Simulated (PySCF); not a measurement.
# One shape, several levels: AgBr (silver bromide)

We compute a comparison of 6 runs (HF/STO-3G, HF/3-21G, B2PLYP/def2-TZVPPD, CAM-B3LYP/def2-TZVPPD, wB97M-V/def2-TZVPPD, wB97X/def2-TZVPPD) of AgBr (silver bromide). Input form: a Python script.

The results are computed with PySCF 2.14.0.

5 further runs of the same task are left out: 5 set aside as unsound or not needed.

## Step 1: Starting point

AgBr has 2 atoms, charge 0, and is taken as a singlet. As SMILES, `[Br][Ag]`. Geometry: relaxed at PBE0-D4/def2-TZVP.

Bond lengths: Br1–Ag2 2.409 Å.

## Step 2: A single-point energy at HF/STO-3G (run 1)

The input, start.xyz:

```xyz
2
AgBr
Br     1.040000    -0.393400     0.519100
Ag    -1.010500     0.333200    -0.515000
```

The input, input.py:

```python
# [Br][Ag]
from pyscf import gto

system = gto.M(
    atom='start.xyz',
    charge=0,
    basis='sto-3g',
    max_memory=1860,
    verbose=3,
    spin=0,
)

myscf = system.RHF()
myscf.conv_tol = 1e-10
myscf.kernel()
if not myscf.converged:
    myscf = myscf.newton().run(myscf.mo_coeff, myscf.mo_occ)

etot = myscf.e_tot
print('E = %.10f Eh' % etot)
```

Run with:

```sh
OMP_NUM_THREADS=1 python input.py
```

What it wrote:

```text
converged SCF energy = -7691.23725169867
E = -7691.2372516987 Eh
```

Run time: 0.76 s. Hardware: 1 thread of Arm Neoverse V2, shared host; peak memory 0.12 GiB.

## Step 3: The energy at HF/3-21G (run 2)

The input, input.py:

```python
from pyscf import gto, scf

mol = gto.Mole()
mol.atom = [
    ('Br', (1.040000, -0.393400, 0.519100)),
    ('Ag', (-1.010500, 0.333200, -0.515000)),
]
mol.charge = 0
mol.verbose = 3
mol.max_memory = 1860
mol.basis = '3-21g'
mol.build()

mf = scf.RHF(mol)
mf.conv_tol = 1e-10
mf.kernel()
if not mf.converged:
    mf = mf.newton().run(mf.mo_coeff, mf.mo_occ)

e_tot = mf.e_tot
print('E = %.10f Eh' % e_tot)
```

Run with:

```sh
OMP_NUM_THREADS=1 python input.py
```

What it wrote:

```text
converged SCF energy = -7733.59991540974
E = -7733.5999154097 Eh
```

Wall time 0.7 s (1 thread of Arm Neoverse V2, shared host); peak memory 0.12 GiB.

Runs 3 to 4 aren't shown in full; the table further down has their settings and results.

## Step 4: A single-point energy at wB97M-V/def2-TZVPPD (core potential) (run 5)

The input, input.py:

```python
from pyscf import gto, dft

mol = gto.Mole()
mol.atom = [
    ('Br', (1.040000, -0.393400, 0.519100)),
    ('Ag', (-1.010500, 0.333200, -0.515000)),
]
mol.charge = 0
mol.basis = 'def2-tzvppd'
mol.max_memory = 1860
mol.verbose = 3
mol.spin = 0
mol.ecp = {'Ag': 'def2-svp'}
mol.build()

mf = dft.RKS(mol, xc='wb97m-v')
mf.conv_tol = 1e-10
mf.grids.level = 5
mf.nlcgrids.level = 1
mf.kernel()
if not mf.converged:
    mf = mf.newton().run(mf.mo_coeff, mf.mo_occ)

e_final = mf.e_tot
print('E(%s) = %.9f' % ('WB97M-V', e_final))
```

Run with:

```sh
OMP_NUM_THREADS=1 python input.py
```

What it wrote:

```text
converged SCF energy = -2720.97920091771
E(WB97M-V) = -2720.979200918
```

Wall time 59 s (1 thread of Arm Neoverse V2, shared host); peak memory 0.67 GiB.

## Step 5: The energy at wB97X/def2-TZVPPD (core potential) (run 6)

The input, job.py:

```python
# [Br][Ag]
from pyscf import gto, dft

mol = gto.Mole()
mol.atom = '''
Br   1.040000  -0.393400   0.519100
Ag  -1.010500   0.333200  -0.515000
'''
mol.max_memory = 1860
mol.basis = 'def2-tzvppd'
mol.charge = 0
mol.verbose = 3
mol.ecp = {'Ag': 'def2-svp'}
mol.build()

mf = dft.RKS(mol, xc='wb97x')
mf.grids.level = 5
mf.conv_tol = 1e-10
mf.kernel()
if not mf.converged:
    mf = mf.newton().run(mf.mo_coeff, mf.mo_occ)

energy = mf.e_tot
print('E = %.10f Eh' % energy)
```

Run with:

```sh
OMP_NUM_THREADS=1 python job.py
```

What it wrote:

```text
converged SCF energy = -2721.23816147837
E = -2721.2381614784 Eh
```

Run time: 30 s. Hardware: 1 thread of Arm Neoverse V2, shared host; peak memory 0.59 GiB.

## Step 6: The series

| run | level | core potential | frozen core orbitals | energy (Eh) | dipole moment (D) | HOMO energy (eV) | LUMO energy (eV) | wall time |
| --- | --- | --- | --- | --- | --- | --- | --- | --- |
| 1 | HF/STO-3G | – | – | -7691.237252 | 4.37 | -6.47 | 3.58 | 0.76 s |
| 2 | HF/3-21G | – | – | -7733.599915 | 7.69 | -9.02 | -0.34 | 0.7 s |
| 3 | B2PLYP/def2-TZVPPD (core potential) | def2-svp | 9 | -2720.720293 | 6.07 | -8.16 | -2.22 | 14 s |
| 4 | CAM-B3LYP/def2-TZVPPD (core potential) | def2-svp | – | -2721.279762 | 5.65 | -8.56 | -2.40 | 31 s |
| 5 | wB97M-V/def2-TZVPPD (core potential) | def2-svp | – | -2720.979201 | 5.92 | -9.38 | -1.54 | 59 s |
| 6 | wB97X/def2-TZVPPD (core potential) | def2-svp | – | -2721.238161 | 5.91 | -9.50 | -1.22 | 30 s |

## Step 7: Results

```
            quantity           value
 run 6: total energy  -2721.23816 Eh
run 6: dipole moment          5.91 D
  run 6: HOMO energy        -9.50 eV
  run 6: LUMO energy        -1.22 eV
run 6: HOMO–LUMO gap         8.28 eV
```

In words: The dipole moment (its size) runs from 4.37 D (HF/STO-3G) to 7.69 D (HF/3-21G). The HOMO–LUMO gap runs from 5.94 eV (B2PLYP/def2-TZVPPD) to 10.05 eV (HF/STO-3G). The two ends differ in method and basis and core potential. A double hybrid's value is that of its SCF part. Totals of different functionals can't be ranked against each other. Some runs of one species differ in core potentials or relativity; totals across that change don't compare. In run 1 the basis is minimal, so the values are rough. In runs 1, 2 relativity is left out where basis or elements ask for it. All runs together took 2.3 min, the longest 59 s.
